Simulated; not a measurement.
# In2BiN: a single-point run

Aim: a sound single-point run of In2BiN. The structure is shown as the input types it. The cell is built on a prototype (ordering on zincblende) and needn't be the phase found in nature.

Program: an electronic-structure code. Level of theory: density functional or hybrid calculation with the settings of its input, plane waves (as first typed). These are calculated values, not measurements.

## 1. The structure to begin with

Symmetry: R3m, No. 160, trigonal system. Conventional cell: a = 3.441 Å, b = 3.441 Å, c = 28.579 Å, α = 90.00°, β = 90.00°, γ = 120.00°. N (site symmetry 3m) is surrounded by 4 In at 2.15 to 2.17 Å. Around Bi (site symmetry 3m) lie 1 In at 2.96 Å. In (site symmetry 3m) has 3 N at 2.15 Å as nearest neighbours. In (site symmetry 3m) is surrounded by 1 N at 2.17 Å.

As a file:

```cif
data_structure
_symmetry_space_group_name_H-M 'R3m:H'
_symmetry_Int_Tables_number 160
_cell_length_a 3.4408
_cell_length_b 3.4408
_cell_length_c 28.5794
_cell_angle_alpha 90.000
_cell_angle_beta 90.000
_cell_angle_gamma 120.000
_cell_volume 293.03
loop_
_atom_site_label
_atom_site_type_symbol
_atom_site_symmetry_multiplicity
_atom_site_Wyckoff_symbol
_atom_site_fract_x
_atom_site_fract_y
_atom_site_fract_z
_atom_site_occupancy
N1 N 3 a 0.00000 0.00000 0.00022 1
Bi1 Bi 3 a 0.33333 0.66667 0.20169 1
In1 In 3 a 0.33333 0.66667 0.30516 1
In2 In 3 a 0.00000 0.00000 0.07626 1
```

## 2. The run

File input.yaml:

```yaml
crystal:
  lattice:
    - [1.7204176399, 0.9932835873, 9.5264523792]
    - [-1.7204176399, 0.9932835873, 9.5264523792]
    - [0.0, -1.9865671752, 9.5264523792]
  atoms:
    - { symbol: "N", position: [0.0002194941, 0.0002194941, 0.0002194941] }
    - { symbol: Bi, position: [0.5350255128, 0.5350255128, 0.5350255128] }
    - { symbol: In, position: [0.6384981867, 0.6384981867, 0.6384981867] }
    - { symbol: In, position: [0.0762568064, 0.0762568064, 0.0762568064] }
kpoints:
  mp_grid: { grid: [1, 1, 1] }
hamiltonian:
  xc: pbe
scf:
  occupations: { method: fermi_dirac, width: 0.02 }
  n_extra_bands: 5
output:
  forces: true
  stress: true
  eigenvalues: true
```

Launch:

```bash
$ dft run input.yaml --threads 4 --pin off --max-ram 3686MiB --backend cpu --events-out ev --progress --plain --runs-dir out
```

**Question.** How will this run end, and is anything wrong with its input?

This run ends as converged. It gives a largest force of 2.6 eV/Å, which is large; a structure far from rest gives such values too, whatever the setting.

Look at the input: kpoints.mp_grid.grid is [1, 1, 1]. The zone is sampled at a single point, which suits only large cells or molecules.

To check: set kpoints.mp_grid.grid to [6, 6, 6].

Of two timed runs behind this (inputs of 4 atoms), the shorter needed 1.2 s of wall time and the longer 5.6 s, on 4 threads of Arm Neoverse N1. Among them: PBE single point, 5.6 s. The hosts were shared, and the program was a development build.
